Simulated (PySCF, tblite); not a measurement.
**C5H8BrFO: geometry, infrared bands and NMR shifts**

What infrared bands and NMR shifts should C5H8BrFO (`CO/C(=C\Br)CCF`) show?

The runs use tblite 0.8.0 and PySCF 2.14.0, with density-fitted response routines of our own; the level of theory stands in each step. All values are computed, except where a source is named. Atoms count from 0, in the outputs and in this text.

### Step 1. Starting geometry

16 atoms, charge 0, multiplicity 1; geometry from: force field or distance geometry start.

Bonds of the start (Å): C0–O1 1.40, O1–C2 1.36, C2–C3 1.33, C3–Br4 1.90, C2–C5 1.51, C5–C6 1.50, C6–F7 1.40, C0–H8 1.11, C0–H9 1.13, C0–H10 1.09, C3–H11 1.09, C5–H12 1.11, C5–H13 1.12, C6–H14 1.08, C6–H15 1.11.

### Step 2. Optimising the geometry with GFN2-xTB

What the job is given:

```
{"job": {"kind": "relax", "xc": "GFN2-xTB", "basis": "xTB"}, "charge": 0, "multiplicity": 1}
C      2.212600    -0.794400    -0.253200
O      0.912400    -0.737400     0.264500
C      0.133000     0.348400     0.498700
C      0.493400     1.619300     0.351300
Br     2.239900     2.147600    -0.173200
C     -1.289700     0.102900     0.925100
C     -2.073500    -0.692300    -0.070500
F     -3.364800    -0.863000     0.441400
H      2.619100    -1.827800    -0.328600
H      2.883000    -0.306700     0.510500
H      2.364500    -0.274700    -1.200600
H     -0.234800     2.402300     0.567400
H     -1.841500     1.048700     1.107900
H     -1.248000    -0.441200     1.904700
H     -1.650100    -1.660800    -0.308800
H     -2.163200    -0.061800    -0.980700
```

Started as:

```
$ OMP_NUM_THREADS=1 python probes_run.py task.json out
```

One launch serves the whole session: the jobs run in the order shown.

The program printed:

```text
step      E/eV     max force
  0    -751.56658    2.161
  1    -751.76134    1.123
  2    -751.83989    0.981
  3    -751.92546    0.909
  4    -751.97962    0.749
  5    -752.00993    0.479
  6    -752.02853    0.367
  7    -752.04160    0.331
  8    -752.04939    0.294
  9    -752.05435    0.174
 10    -752.05829    0.201
 11    -752.06145    0.143
 12    -752.06390    0.154
 13    -752.06584    0.110
 14    -752.06753    0.105
 15    -752.06891    0.086
 16    -752.06981    0.064
 17    -752.07040    0.055
 18    -752.07098    0.062
 19    -752.07173    0.077
 20    -752.07265    0.092
 21    -752.07357    0.090
 22    -752.07432    0.075
 23    -752.07487    0.051
 24    -752.07529    0.051
 25    -752.07562    0.041
 26    -752.07583    0.030
 27    -752.07598    0.036
 28    -752.07611    0.031
 29    -752.07625    0.034
 30    -752.07643    0.040
 31    -752.07664    0.040
 32    -752.07687    0.041
 33    -752.07710    0.034
 34    -752.07729    0.035
 35    -752.07745    0.041
 36    -752.07759    0.039
 37    -752.07769    0.022
 38    -752.07776    0.021
 39    -752.07781    0.015
 40    -752.07785    0.017
 41    -752.07790    0.016
 42    -752.07794    0.018
 43    -752.07798    0.018
 44    -752.07802    0.017
 45    -752.07808    0.022
 46    -752.07817    0.030
 47    -752.07826    0.030
 48    -752.07833    0.022
 49    -752.07838    0.020
 50    -752.07842    0.018
 51    -752.07845    0.016
 52    -752.07849    0.019
 53    -752.07853    0.023
 54    -752.07859    0.027
 55    -752.07869    0.033
 56    -752.07883    0.032
 57    -752.07897    0.029
 58    -752.07908    0.028
 59    -752.07917    0.022
 60    -752.07926    0.027
 61    -752.07937    0.027
 62    -752.07945    0.020
 63    -752.07949    0.014
 64    -752.07951    0.012
 65    -752.07952    0.010
```

Along the way: (not every step is listed)

| step | energy from step 0 (eV) | largest force (eV/Å) |
| --- | --- | --- |
| 0 | 0.0000 | 2.1613 |
| 1 | -0.1948 | 1.1230 |
| 2 | -0.2733 | 0.9811 |
| 3 | -0.3589 | 0.9088 |
| 4 | -0.4130 | 0.7486 |
| 5 | -0.4434 | 0.4786 |
| 6 | -0.4620 | 0.3673 |
| 7 | -0.4750 | 0.3307 |
| 8 | -0.4828 | 0.2935 |
| 13 | -0.4993 | 0.1098 |
| 18 | -0.5044 | 0.0617 |
| 23 | -0.5083 | 0.0507 |
| 28 | -0.5095 | 0.0312 |
| 33 | -0.5105 | 0.0338 |
| 38 | -0.5112 | 0.0211 |
| 43 | -0.5114 | 0.0177 |
| 48 | -0.5118 | 0.0216 |
| 53 | -0.5119 | 0.0225 |
| 58 | -0.5125 | 0.0280 |
| 60 | -0.5127 | 0.0271 |
| 61 | -0.5128 | 0.0270 |
| 62 | -0.5129 | 0.0199 |
| 63 | -0.5129 | 0.0136 |
| 64 | -0.5129 | 0.0121 |
| 65 | -0.5129 | 0.0099 |

Distances of close pairs at the start and the end, largest changes first:

| bond | before (Å) | after (Å) | change (Å) |
| --- | --- | --- | --- |
| C0–H9 | 1.127 | 1.091 | -0.036 |
| C5–C6 | 1.496 | 1.528 | +0.032 |
| C5–H13 | 1.121 | 1.092 | -0.029 |
| C6–F7 | 1.400 | 1.371 | -0.028 |
| C0–H8 | 1.113 | 1.089 | -0.024 |
| C5–H12 | 1.110 | 1.089 | -0.021 |
| C6–H15 | 1.111 | 1.095 | -0.016 |
| C3–H11 | 1.091 | 1.076 | -0.015 |

The next job starts from the end point, and lists it.

### Step 3. Infrared spectrum with GFN2-xTB

What the job is given:

```
{"job": {"kind": "ir", "xc": "GFN2-xTB", "basis": "xTB"}, "charge": 0, "multiplicity": 1}
C      2.150788    -0.812398    -0.176160
O      0.839127    -0.783528     0.347975
C      0.168473     0.377376     0.509037
C      0.521739     1.646750     0.312865
Br     2.181304     2.381592    -0.264175
C     -1.235060     0.079035     0.985531
C     -2.017249    -0.642193    -0.111144
F     -3.284283    -0.927152     0.329419
H      2.411230    -1.868350    -0.232911
H      2.859280    -0.302700     0.479089
H      2.192771    -0.376812    -1.176463
H     -0.190551     2.430174     0.503746
H     -1.756017     0.994191     1.264028
H     -1.180115    -0.575842     1.857651
H     -1.544285    -1.594286    -0.368586
H     -2.124752    -0.016912    -1.003830
```

The program printed:

```text
mode    cm-1     km/mol
  1      36.2      0.79
  2      77.7      4.63
  3      80.4      6.94
  4     114.2     10.30
  5     183.0      0.96
  6     240.9      1.12
  7     260.5      4.92
  8     270.0      2.39
  9     303.8      1.58
 10     356.1      5.99
 11     517.0      1.85
 12     609.9      5.44
 13     715.5      3.79
 14     724.9      8.74
 15     799.5      0.50
 16     885.2     50.25
 17    1026.4      7.35
 18    1041.0     65.12
 19    1066.0     62.32
 20    1077.9     17.55
 21    1109.4      1.89
 22    1159.9     29.32
 23    1165.5     12.15
 24    1176.7     40.54
 25    1244.6      3.92
 26    1266.0     14.47
 27    1288.8     68.96
 28    1336.7     25.48
 29    1401.0      1.79
 30    1448.0      0.68
 31    1456.4      7.39
 32    1470.6     15.25
 33    1476.4     21.56
 34    1684.5    125.91
 35    2944.8     24.75
 36    2963.4     14.98
 37    2977.8     20.87
 38    2984.7     23.19
 39    2987.9     15.65
 40    3017.4     17.37
 41    3026.3     14.46
 42    3109.9      9.52
```

Which atoms move in the most intense modes:

| cm⁻¹ | km/mol | atoms |
| --- | --- | --- |
| 885 | 50.2 | O1 22 %, C3 19 %, C0 12 %, H8 10 % |
| 1041 | 65.1 | C6 44 %, F7 29 %, C5 11 % |
| 1066 | 62.3 | C6 41 %, C5 30 % |
| 1160 | 29.3 | H8 29 %, O1 18 %, C0 14 %, H10 12 % |
| 1177 | 40.5 | H13 22 %, C2 13 %, H15 12 %, O1 10 % |
| 1289 | 69.0 | H11 55 %, C2 21 % |
| 1337 | 25.5 | H15 25 %, H14 25 %, C6 16 %, H12 12 % |
| 1684 | 125.9 | C2 60 %, C3 35 % |

### Step 4. NMR shieldings: PBE0/pcSseg-1

The job, as its differences from that of step 3:

```diff
@@ -1,2 +1,2 @@
-{"job": {"kind": "ir", "xc": "GFN2-xTB", "basis": "xTB"}, "charge": 0, "multiplicity": 1}
+{"job": {"kind": "nmr", "xc": "PBE0", "basis": "pcSseg-1"}, "charge": 0, "multiplicity": 1}
 C      2.150788    -0.812398    -0.176160
```

With the program's defaults for keys left out, this is: GIAO PBE0/pcSseg-1 NMR shielding, non-relativistic, gas phase.

The program printed:

```text
coarse grid: 63488 points
cycle   1  E = -2943.4290506855  dE = -2.044e-01  |g| = 9.194e-01  |ddm| = 3.614e+00
cycle   2  E = -2943.3704492876  dE =  5.860e-02  |g| = 9.488e-01  |ddm| = 1.164e+00
cycle   3  E = -2943.4915095693  dE = -1.211e-01  |g| = 2.674e-01  |ddm| = 8.814e-01
cycle   4  E = -2943.5025404676  dE = -1.103e-02  |g| = 8.164e-02  |ddm| = 2.242e-01
cycle   5  E = -2943.5036933716  dE = -1.153e-03  |g| = 2.472e-02  |ddm| = 7.872e-02
cycle   6  E = -2943.5038221320  dE = -1.288e-04  |g| = 5.420e-03  |ddm| = 2.257e-02
cycle   7  E = -2943.5038282046  dE = -6.073e-06  |g| = 1.229e-03  |ddm| = 6.079e-03
final grid: 134904 points
cycle   8  E = -2943.5037932613  dE =  3.169e-07  |g| = 1.743e-03  |ddm| = 3.347e-03
cycle   9  E = -2943.5037923226  dE =  9.387e-07  |g| = 2.625e-03  |ddm| = 4.255e-03
cycle  10  E = -2943.5037940243  dE = -1.702e-06  |g| = 2.670e-04  |ddm| = 2.507e-03
cycle  11  E = -2943.5037940395  dE = -1.521e-08  |g| = 5.047e-05  |ddm| = 2.453e-04
cycle  12  E = -2943.5037940400  dE = -4.966e-10  |g| = 1.077e-05  |ddm| = 4.550e-05
converged SCF energy = -2943.5037940400

GIAO shielding tensors (ppm)
atom      isotropic    diamagn.    paramagn.     s11        s22        s33       span
  0 C      126.650     243.857    -117.207    103.636    106.795    169.519     65.883
  1 O      216.057     399.732    -183.675    104.197    251.237    292.737    188.540
  2 C       25.074     252.978    -227.904    -80.355     52.548    103.030    183.385
  3 C       96.169     251.915    -155.746     36.551    120.731    131.225     94.674
  4 Br    2225.054    3122.468    -897.414   1724.419   2075.904   2874.839   1150.421
  5 C      142.541     247.367    -104.827    122.367    134.436    170.819     48.452
  6 C      100.560     244.688    -144.128     63.161     79.951    158.567     95.406
  7 F      418.190     467.035     -48.844    384.153    406.478    463.940     79.787
  8 H       27.811      28.422      -0.611     23.576     26.450     33.407      9.831
  9 H       26.981      28.636      -1.655     21.688     28.094     31.160      9.472
 10 H       27.236      29.341      -2.106     22.358     27.926     31.423      9.065
 11 H       26.667      31.340      -4.673     19.281     27.174     33.548     14.267
 12 H       29.382      30.446      -1.064     25.472     30.233     32.442      6.970
 13 H       28.940      29.429      -0.489     25.876     28.176     32.767      6.890
 14 H       26.798      29.867      -3.068     21.796     27.905     30.693      8.897
 15 H       27.123      29.445      -2.322     22.760     28.312     30.298      7.538
```

Run time: 76 s. Hardware: 1 thread of Arm Neoverse V2, shared host; peak memory 0.83 GiB.

Shifts follow as δ = σ(reference) − σ, with reference shieldings (ppm) from runs at the same level and on the same kind of geometry: 1H TMS 31.72, 13C TMS 186.9, 19F CFCl3 170.9, 17O H2O 336.1, 79Br HBr 2622. The references are single molecules in the gas phase, so shifts against H2O, NH3, PH3, H3PO4 or CFCl3 are not on the usual liquid scales and can be off by tens of ppm. Atoms listed in one row are averaged.

| atoms | environment | σ (ppm) | δ (ppm) | δ scaled to CDCl3 |
| --- | --- | --- | --- | --- |
| C2 | alkene carbon bearing oxygen | 25.1 | 161.9 | 156.1 |
| C3 | β carbon of an enol-ether or enamine type C=C | 96.2 | 90.8 | 71.8 |
| C6 | sp3 CH2 bonded to F | 100.6 | 86.4 | 82.4 |
| C0 | methyl carbon bonded to O | 126.6 | 60.3 | 56.9 |
| C5 | allylic sp3 CH2 | 142.5 | 44.4 | 41.4 |
| H11 | hydrogen on a β carbon of an enol-ether or enamine type C=C | 26.67 | 5.05 | 4.87 |
| H14, H15 | hydrogen on an sp3 CH2 bonded to F | 26.96 | 4.76 | 4.59 |
| H8, H9, H10 | hydrogen on a methyl carbon bonded to O | 27.34 | 4.37 | 4.23 |
| H12, H13 | hydrogen on an allylic sp3 CH2 | 29.16 | 2.56 | 2.52 |
| O1 | ether oxygen | 216.1 | 120.0 | – |
| Br4 | bromine bonded to C | 2225 | 397 | – |
| F7 | fluorine on an sp3 carbon | 418.2 | -247.2 | – |

The scaled column applies a straight-line fit of computed shieldings to shifts measured in CDCl3, with any fitted terms for Cl, Br or S neighbours, and one for carbons that bear F (root-mean-square error 0.16 ppm for H, 1.9 ppm for C).

The run also stored atomic charges by several schemes (e):

| atoms | Mulliken | IAO | Hirshfeld | ESP fit |
| --- | --- | --- | --- | --- |
| C0 | -0.03 | -0.21 | -0.04 | -0.15 |
| O1 | -0.49 | -0.33 | -0.09 | -0.26 |
| C2 | 0.15 | 0.20 | 0.08 | 0.44 |
| C3 | -0.18 | -0.34 | -0.10 | -0.58 |
| Br4 | -0.13 | 0.00 | -0.02 | -0.02 |
| C5 | -0.20 | -0.28 | -0.08 | -0.34 |
| C6 | 0.18 | 0.05 | 0.02 | 0.35 |
| F7 | -0.34 | -0.33 | -0.12 | -0.29 |

Mayer bond orders: C0–O1 0.88, O1–C2 1.07, C2–C3 1.66, C3–Br4 1.04, C2–C5 1.01, C5–C6 1.02, C6–F7 0.88.

Orbitals, density, ELF and potential are computed afterwards from the orbital file.

Frontier orbitals at PBE0/pcSseg-1, with the share of their density that lies nearest to each atom:

| orbital | energy (eV) | lies on |
| --- | --- | --- |
| HOMO | -6.67 | Br4 29 %; C3 26 %; C2 17 % |
| LUMO | 0.24 | Br4 42 %; C3 31 %; C2 10 % |

ELF in a plane through or near 6 of the atoms.

Ten even steps from ' ' (0.00) to '@' (1.00):
```
                                                        
                                                        
            ..==++==::                                  
          ::++##%%##++    --%%++                        
        ..==##%%%%%%++..--@@@@@@..                      
        ::++%%##--==++==##@@@@%%    ..                  
        --**%%##--==##**::==**..  ##@@##..              
        ::**%%%%%%**++++::--::  ==@@@@%%..              
          ..::::::..  ==%%++++**++##**..                
            ..::::..  ..++..**%%++####....**++--        
          ::**%%##++--++####====##@@%%--**%%%%++..      
          ..==**::++**##**%%..  --**====##==%%++..      
            ..++**++==++%%%%::  ##@@##::++%%##--        
            ==@@@@@@**..==**  ..@@@@%%  ..====..        
            ##@@@@@@%%          %%@@##                  
            ==@@@@@@##          ..--..                  
                ::..                                    
                                                        
                                                        
                                                        
```
The map spans 11.9 Å across and 10.1 Å up, centred on the molecule. Atoms in the plane (x, y in Å): C0 (-2.1, -1.0), C2 (-0.2, 0.4), C3 (-0.6, 1.6), F7 (3.3, -0.7), H8 (-2.3, -2.0), H11 (0.0, 2.5).

log10 of the density (e/Å³) in the same plane.

Values, 10 rows by 14 columns:
```
-4.0 -4.0 -4.0 -3.9 -3.7 -3.9 -4.0 -4.0 -4.0 -4.0 -4.0 -4.0 -4.0 -4.0
-4.0 -4.0 -3.1 -2.1 -1.7 -1.9 -2.6 -2.8 -3.4 -4.0 -4.0 -4.0 -4.0 -4.0
-4.0 -3.5 -1.9 -0.8 -0.1 -0.6 -0.8 -0.6 -1.9 -2.8 -3.5 -4.0 -4.0 -4.0
-4.0 -3.3 -1.7 -0.5  0.2 -0.1  0.9 -0.3 -1.2 -1.1 -2.2 -3.6 -4.0 -4.0
-4.0 -3.8 -2.3 -1.3 -0.9 -0.9  0.1  0.0 -0.2 -0.4 -1.5 -1.9 -3.2 -4.0
-4.0 -4.0 -2.4 -1.0 -0.2 -0.3  0.3 -0.2  0.0  0.1  0.1  0.1 -1.6 -4.0
-4.0 -4.0 -2.6 -1.1  0.2  0.0  0.1 -1.0 -0.6 -0.3 -0.2 -0.2 -1.8 -4.0
-4.0 -4.0 -3.1 -1.6 -0.4 -1.0 -1.9 -2.3 -1.6 -1.5 -2.2 -2.4 -3.7 -4.0
-4.0 -4.0 -4.0 -3.0 -2.3 -2.6 -3.5 -3.9 -3.4 -3.3 -3.8 -4.0 -4.0 -4.0
-4.0 -4.0 -4.0 -4.0 -4.0 -4.0 -4.0 -4.0 -4.0 -4.0 -4.0 -4.0 -4.0 -4.0
```
The map spans 11.9 Å across and 10.1 Å up, centred on the molecule. Atoms in the plane (x, y in Å): C0 (-2.1, -1.0), C2 (-0.2, 0.4), C3 (-0.6, 1.6), F7 (3.3, -0.7), H8 (-2.3, -2.0), H11 (0.0, 2.5).

On the surface of density 0.002 e/bohr³ the electrostatic potential runs from -1.04 V near F7 to 1.10 V near H11.

### Step 5. Outcome

| quantity | value |
| --- | --- |
| strongest single infrared mode (GFN2-xTB) | 1684 cm⁻¹, 126 km/mol |
| zero-point energy (GFN2-xTB) | 75.9 kcal/mol |
| 13C shifts against TMS (PBE0/pcSseg-1) | 161.9, 90.8, 86.4, 60.3, 44.4 ppm |
| 1H shifts against TMS (PBE0/pcSseg-1, means over atoms taken as alike) | 5.05, 4.76, 4.37, 2.56 ppm |
| 17O shifts against H2O (PBE0/pcSseg-1) | 120.0 ppm |
| 79Br shifts against HBr (PBE0/pcSseg-1) | 397 ppm |
| 19F shifts against CFCl3 (PBE0/pcSseg-1) | -247.2 ppm |
| surface potential, least and greatest | -1.04 V and 1.10 V |

What this shows: Relaxing lowered the energy by 0.513 eV in 65 steps; the close pair that moved most is C0–H9, from 1.127 to 1.091 Å. No mode is imaginary among the 42: a minimum at this level. The strongest single mode, at 1684 cm⁻¹, moves mainly C2 and C3. GFN2-xTB is a fitted tight-binding method: band positions and strengths are rough. Its intensities can rank the bands wrongly. C3 stands next to heavy halogen, whose spin-orbit shielding this run leaves out, so the computed shift lies too far downfield, most of all for carbon beside Br or I. C2 (alkene carbon bearing oxygen) lies farthest downfield among carbon, at 161.9 ppm; an sp2 carbon further deshielded by the attached heteroatom. At PBE0/pcSseg-1: The widest tensor belongs to Br4: span 1150 ppm, with a paramagnetic part of -897 ppm. Spin-orbit coupling is left out, which matters for shieldings and couplings at and beside the heavy atoms.
